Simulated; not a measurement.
# CH10AlBOSi2: molecular dynamics, part 2 of 2

The plan is to follow the molecule's vibrations and see whether its bonds hold. The start is relaxed first. Runs: 108 steps of 1 fs under a Langevin thermostat at 2000 K; 142 steps of 0.5 fs under a Nosé-Hoover thermostat at 300 K. SMILES of the start: B[SiH2][CH]([AlH2])[SiH2]O.

UKS PBE0/STO-3G. Earlier steps stand in the parts before.

### 8 Run 2

142 steps of 0.5 fs under a Nosé-Hoover thermostat at 300 K, starting from the last frame of an earlier run, with new velocities.

input.yaml

```yaml
crystal:
  periodic: [false, false, false]
  atoms:
    - { symbol: B, position_ang: [-0.144795, -2.361822, -1.546697] }
    - { symbol: Si, position_ang: [0.560612, -1.120599, -0.137135] }
    - { symbol: C, position_ang: [-0.47599, 0.584196, 0.012756] }
    - { symbol: Al, position_ang: [-1.07356, 0.844798, -1.81202] }
    - { symbol: Si, position_ang: [0.391874, 1.611644, 1.467764] }
    - { symbol: O, position_ang: [-0.764206, 1.795612, 2.841076] }
    - { symbol: H, position_ang: [-0.31047, -2.133461, -2.651423] }
    - { symbol: H, position_ang: [-0.507057, -3.284367, -0.971419] }
    - { symbol: H, position_ang: [0.861948, -1.895832, 0.961076] }
    - { symbol: H, position_ang: [1.687232, -0.732408, -1.000361] }
    - { symbol: H, position_ang: [-1.349753, 0.253784, 0.476855] }
    - { symbol: H, position_ang: [-0.594732, 1.774114, -2.897868] }
    - { symbol: H, position_ang: [-2.511268, 0.671111, -2.090136] }
    - { symbol: H, position_ang: [1.531333, 0.86604, 1.946028] }
    - { symbol: H, position_ang: [0.715311, 3.090264, 1.15196] }
    - { symbol: H, position_ang: [-0.633299, 0.993319, 3.542797] }
magnetization:
  spin_polarized: true
basis:
  gaussian: { orbitals: STO-3G }
hamiltonian:
  xc: pbe0
md:
  timestep: 0.5
  n_steps: 142
  ensemble: nvt_nose_hoover
  temperature: 300.0
  initial_velocities: maxwell_boltzmann
  seed: 738626
  nose_hoover: { tau: 20.0, chain_length: 3 }
```

Started as:

```sh
dft run input.yaml --threads 1 --pin off --max-ram 2048MiB --backend cpu --events-out ev --progress --plain --runs-dir out
```

Output, cut to the lines that bear on the results:

```text
Warning: RAYON_NUM_THREADS=1 ignored (pool sized by the plan → 1); use --threads N
[...]
Functional definition: PBE0
[...]
706 factors; integrals over basis functions are off by at most 2.3e-5 eV
[...]
mean field -25947.27052768 eV, -953.5446042004 hartree, gradient 3.9e-5 eV, S^2 0.000000; 0 other end points of the search recorded, 0 dependent functions left out
[...]
reference -25947.27054947 eV, -953.5446050012 hartree; 35, 35 occupied and 17, 17 virtual orbitals, 706 factors
md step     0: t =     0.00 fs  T =   300.0 K  F+E_penalty+E_count = -25947.27052768 eV  E_kin = 0.542892 eV  conserved = -25946.72763568 eV  (26 SCF iters)
[...]
md step    17: t =     8.50 fs  T =   661.5 K  F+E_penalty+E_count = -25948.07501410 eV  E_kin = 1.197027 eV  conserved = -25946.73130452 eV  (28 SCF iters)
[...]
md step    34: t =    17.00 fs  T =   551.6 K  F+E_penalty+E_count = -25948.30514209 eV  E_kin = 0.998227 eV  conserved = -25946.73206259 eV  (28 SCF iters)
[...]
md step    51: t =    25.50 fs  T =   415.1 K  F+E_penalty+E_count = -25948.30491138 eV  E_kin = 0.751176 eV  conserved = -25946.73149882 eV  (29 SCF iters)
[...]
md step    68: t =    34.00 fs  T =   527.2 K  F+E_penalty+E_count = -25948.77720590 eV  E_kin = 0.954036 eV  conserved = -25946.73473751 eV  (29 SCF iters)
md step    69: t =    34.50 fs  T =   510.7 K  F+E_penalty+E_count = -25948.76600765 eV  E_kin = 0.924134 eV  conserved = -25946.73411982 eV  (29 SCF iters)
```

### 9 The log goes on: dynamics from the last frame of an earlier run

Output, continued, cut to the lines that bear on the results:

```text
md step    70: t =    35.00 fs  T =   491.5 K  F+E_penalty+E_count = -25948.74964080 eV  E_kin = 0.889402 eV  conserved = -25946.73358106 eV  (29 SCF iters)
[...]
md step    88: t =    44.00 fs  T =   330.5 K  F+E_penalty+E_count = -25948.75279822 eV  E_kin = 0.598090 eV  conserved = -25946.73343452 eV  (24 SCF iters)
[...]
md step   106: t =    53.00 fs  T =   378.4 K  F+E_penalty+E_count = -25949.02777968 eV  E_kin = 0.684732 eV  conserved = -25946.73625094 eV  (29 SCF iters)
[...]
md step   124: t =    62.00 fs  T =   262.0 K  F+E_penalty+E_count = -25948.94970060 eV  E_kin = 0.474161 eV  conserved = -25946.73482409 eV  (23 SCF iters)
[...]
md step   141: t =    70.50 fs  T =   174.5 K  F+E_penalty+E_count = -25948.86530412 eV  E_kin = 0.315864 eV  conserved = -25946.73452338 eV  (24 SCF iters)
[...]
Atom 6 at    -0.316839    -1.510340    -2.460065 Å, force    -0.313459    -0.446354    -0.532346 eV/Å
Atom 7 at    -0.186611    -3.439714    -1.685746 Å, force    -0.108598     0.696257    -0.108027 eV/Å
Atom 8 at     0.963537    -1.719324     1.233006 Å, force    -0.638526    -0.222053    -0.547346 eV/Å
Atom 9 at     1.804461    -0.663039    -0.538308 Å, force    -0.211908     0.099826    -0.272643 eV/Å
Atom 10 at    -1.548839     0.060971     0.646303 Å, force    -1.164196    -0.693669     0.852515 eV/Å
Atom 11 at     0.197282     1.514989    -2.234182 Å, force     0.823689     0.602609    -0.406249 eV/Å
Atom 12 at    -2.160418     0.762618    -2.361218 Å, force    -0.856136    -0.018279    -0.035499 eV/Å
Atom 13 at     1.669291     1.387989     1.306265 Å, force    -0.291676    -0.156110     0.084325 eV/Å
Atom 14 at     0.127669     2.897860     0.603533 Å, force    -0.195581     0.992974    -0.329787 eV/Å
Atom 15 at    -0.724560     0.785616     3.032858 Å, force     0.357765     1.206281    -0.592798 eV/Å
Dipole moment:    -0.130884    -0.280917    -0.003748 e Å
```

It took 16 min on 1 thread of Arm Neoverse V1, shared host; peak memory 0.21 GiB.

### 10 What the atoms did

One step in 6; energies are changes from step 0:

```
time (fs)  T (K)  potential energy change (meV/atom)  conserved energy change (meV/atom)
      0.0    300                                 0.0                                0.00
      3.0    584                               -32.6                               -0.32
      6.0    690                               -47.5                               -0.20
      9.0    649                               -50.4                               -0.24
     12.0    599                               -54.5                               -0.27
     15.0    586                               -62.9                               -0.31
     18.0    536                               -65.4                               -0.30
     21.0    484                               -65.6                               -0.31
     24.0    449                               -66.5                               -0.36
     27.0    475                               -73.6                               -0.30
     30.0    514                               -84.0                               -0.36
     33.0    531                               -92.2                               -0.47
     36.0    463                               -91.5                               -0.35
     39.0    449                               -96.5                               -0.42
     42.0    434                              -101.0                               -0.51
     45.0    312                               -91.9                               -0.33
     48.0    389                              -105.0                               -0.53
     51.0    308                               -99.4                               -0.39
     54.0    375                              -110.8                               -0.56
     57.0    249                               -99.3                               -0.37
     60.0    311                              -109.1                               -0.53
     63.0    265                              -105.9                               -0.47
     66.0    281                              -109.8                               -0.51
     69.0    192                              -101.2                               -0.46
     71.0    191                              -101.8                               -0.48
```

time (fs), T (K) and a bar:
```
      0.0        300 #######
      3.0        584 ########################
      6.0        690 ##############################
      9.5        633 ###########################
     12.5        597 ########################
     15.5        582 ########################
     18.5        530 ####################
     21.5        478 #################
     24.5        433 ###############
     28.0        542 #####################
     31.0        471 #################
     34.0        527 ####################
     37.0        457 ################
     40.0        437 ###############
     43.0        390 ############
     46.5        372 ###########
     49.5        327 ########
     52.5        364 ##########
     55.5        296 ######
     58.5        307 #######
     61.5        268 #####
     65.0        282 #####
     68.0        240 ###
     71.0        191
```

### 11 Snapshots as a file

Positions (Å) and forces (eV/Å):

```xyz
16
time_fs=12.0 T=599 dE=-0.8718
B    -0.172   -2.300   -1.482    0.964   -0.100   -1.257
Si    0.546   -1.123   -0.151    0.838    1.647   -0.462
C    -0.403    0.513    0.049    0.718    0.846   -1.544
Al   -1.098    0.892   -1.832    1.311    0.005    1.554
Si    0.327    1.597    1.465    0.956    1.633   -2.227
O    -0.701    1.815    2.850    0.491   -0.025   -1.057
H    -0.169   -2.135   -2.636   -0.347    1.039   -0.222
H    -0.302   -3.417   -1.361   -0.553   -1.440    0.993
H     0.853   -1.762    1.046   -0.477   -0.860    1.601
H     1.954   -0.890   -0.509   -0.652    0.235   -0.597
H    -1.328    0.233    0.468   -1.783   -0.912    0.861
H    -0.245    1.617   -2.919   -0.858   -0.578    0.797
H    -2.467    0.213   -1.975    0.638    0.454   -0.274
H     1.556    0.960    1.887    0.026   -0.078    0.232
H     0.783    2.958    0.945   -0.839   -1.410    0.693
H    -0.470    0.917    3.248   -0.433   -0.457    0.909
16
time_fs=23.5 T=461 dE=-1.0741
B    -0.142   -2.342   -1.512    0.382    3.008    0.648
Si    0.557   -1.100   -0.136    0.459   -0.441   -0.652
C    -0.431    0.478    0.026   -1.211    0.314    0.254
Al   -1.077    0.920   -1.760    0.902   -1.437   -0.483
Si    0.290    1.576    1.413    0.753    0.541   -1.172
O    -0.625    1.807    2.813   -0.831    1.896   -0.412
H    -0.374   -1.687   -2.451   -0.144   -0.868   -0.813
H    -0.426   -3.424   -1.361   -0.270   -1.454   -0.145
H     0.355   -1.656    1.152    0.646   -0.568    0.805
H     1.950   -0.808   -0.470   -0.250   -0.226    0.337
H    -1.306    0.007    0.519   -0.088    0.586   -0.230
H    -0.106    1.444   -2.881   -1.056   -0.048    1.114
H    -2.287    0.006   -2.154    0.669    1.220    0.283
H     1.555    1.050    1.906    0.098   -0.029   -0.412
H     0.511    2.957    0.898   -0.163   -0.941    0.451
H    -0.711    0.966    3.316    0.106   -1.554    0.427
16
time_fs=35.5 T=475 dE=-1.4666
B    -0.137   -2.270   -1.538   -0.237    0.630   -0.420
Si    0.565   -1.103   -0.104   -0.567    0.079   -0.330
C    -0.533    0.474    0.037   -0.894   -1.967    2.424
Al   -1.020    0.900   -1.676   -0.783    1.312   -3.226
Si    0.280    1.553    1.329   -0.382    1.843    0.118
O    -0.616    1.821    2.801    0.027   -2.657   -0.028
H    -0.530   -1.972   -2.611    0.385    0.704    0.173
H    -0.361   -3.382   -1.406    0.098   -1.153    0.649
H     0.518   -1.777    1.165   -0.021   -0.233    0.176
H     1.985   -0.821   -0.308   -0.458    0.168   -0.188
H    -1.535    0.118    0.495    1.895    0.342   -0.594
H    -0.180    1.761   -2.665   -0.377   -0.689    0.936
H    -2.373    0.416   -2.279    0.958    0.191    0.739
H     1.638    1.084    1.578   -0.190    0.080    0.063
H     0.309    2.954    0.906    0.373   -0.459   -0.181
H    -0.774    0.823    3.129    0.175    1.810   -0.311
16
time_fs=47.5 T=396 dE=-1.6806
B    -0.149   -2.229   -1.549    1.206    0.714    0.380
Si    0.539   -1.114   -0.079    0.204   -0.278   -0.412
C    -0.569    0.360    0.158   -1.236   -0.232   -0.628
Al   -0.987    0.918   -1.668   -0.498    0.733    1.342
Si    0.258    1.585    1.269    0.371    0.061    0.304
O    -0.594    1.778    2.756    0.515    1.599   -0.599
H    -0.374   -1.830   -2.636   -0.284   -0.242    0.184
H    -0.125   -3.351   -1.276   -0.519   -0.750   -0.518
H     0.715   -1.962    1.078   -0.067    0.133    0.172
H     1.877   -0.618   -0.414   -0.416   -0.254   -0.102
H    -1.532    0.021    0.625    0.907    0.259   -0.437
H    -0.035    1.925   -2.295   -0.276   -0.594   -0.180
H    -2.428    0.633   -2.094    0.764   -0.019   -0.213
H     1.637    1.138    1.422   -0.148    0.027    0.391
H     0.427    2.896    0.681   -0.403    0.131    0.165
H    -0.829    0.868    3.071   -0.121   -1.288    0.152
16
time_fs=59.0 T=320 dE=-1.7476
B    -0.077   -2.224   -1.530   -1.239   -0.329   -1.042
Si    0.519   -1.139   -0.069    1.056   -0.814    0.066
C    -0.618    0.279    0.184    0.981    1.776   -0.929
Al   -0.970    0.957   -1.608   -0.452   -0.758    0.906
Si    0.248    1.617    1.230   -0.121   -1.406    0.248
O    -0.569    1.764    2.711   -0.497    0.448    0.346
H    -0.445   -1.713   -2.528    0.305    0.375    0.044
H    -0.303   -3.365   -1.608    0.370   -0.389    0.448
H     0.785   -1.937    1.131    0.129    0.481   -0.322
H     1.721   -0.569   -0.659    0.186   -0.191    0.474
H    -1.481   -0.083    0.703   -0.984   -0.034    0.353
H     0.089    1.719   -2.304    0.361    0.240   -0.150
H    -2.273    0.651   -2.276   -0.102    0.075    0.000
H     1.601    1.215    1.605    0.036    0.165   -0.558
H     0.232    2.903    0.631    0.152    0.655   -0.349
H    -0.748    0.790    2.900   -0.183   -0.295    0.465
16
time_fs=71.0 T=191 dE=-1.6282
B    -0.103   -2.255   -1.580    0.477   -0.198    0.708
Si    0.531   -1.183   -0.068    0.058    0.526    0.915
C    -0.641    0.321    0.170    2.148   -0.289   -0.174
Al   -0.962    0.975   -1.536    0.055   -0.279   -0.835
Si    0.231    1.621    1.192   -0.033   -0.908    0.651
O    -0.580    1.765    2.701   -0.107   -0.913    0.622
H    -0.317   -1.510   -2.460   -0.314   -0.446   -0.532
H    -0.187   -3.440   -1.686   -0.109    0.696   -0.108
H     0.964   -1.719    1.233   -0.638   -0.222   -0.547
H     1.804   -0.663   -0.538   -0.212    0.100   -0.273
H    -1.549    0.061    0.646   -1.164   -0.694    0.853
H     0.197    1.515   -2.234    0.824    0.603   -0.406
H    -2.160    0.763   -2.361   -0.856   -0.018   -0.035
H     1.669    1.388    1.306   -0.292   -0.156    0.084
H     0.128    2.898    0.604   -0.196    0.993   -0.330
H    -0.725    0.786    3.033    0.358    1.206   -0.593
```

On run 2: Against a set 300 K the second half averages 331 K, going from 475 to 191 K over that half. The conserved energy strays from its start by at most 0.58 meV/atom, 1.2 % of the mean kinetic energy, which is good for a step of 0.5 fs. No bond forms or breaks.

### 12 Outcome

This closing draws on all 2 parts.

```
                                     quantity                                     value
                      relaxation of the start                  25 moves, 0.818 eV lower
                                run 1: length                         108 steps of 1 fs
      run 1: temperature, first and last step                           1875 and 1652 K
              run 1: temperature, second half          mean 1722 K, from 1180 to 2356 K
         run 1: potential energy, second half  +171 meV/atom from this run's first step
                run 1: bonds formed or broken                                         0
                                run 2: length                       142 steps of 0.5 fs
      run 2: temperature, first and last step                             300 and 191 K
              run 2: temperature, second half             mean 331 K, from 168 to 475 K
         run 2: potential energy, second half  -102 meV/atom from this run's first step
run 2: largest change of the conserved energy                             0.58 meV/atom
                run 2: bonds formed or broken                                         0
```

In words: Mean temperatures of the second halves: 1722 K, 331 K. No bond formed or broke in any run. A run of 71 fs with 16 atoms shows the motion but fixes no equilibrium value. The nuclei move classically, without zero-point motion, which matters most for hydrogen. In so small a basis the energies are only a sketch.
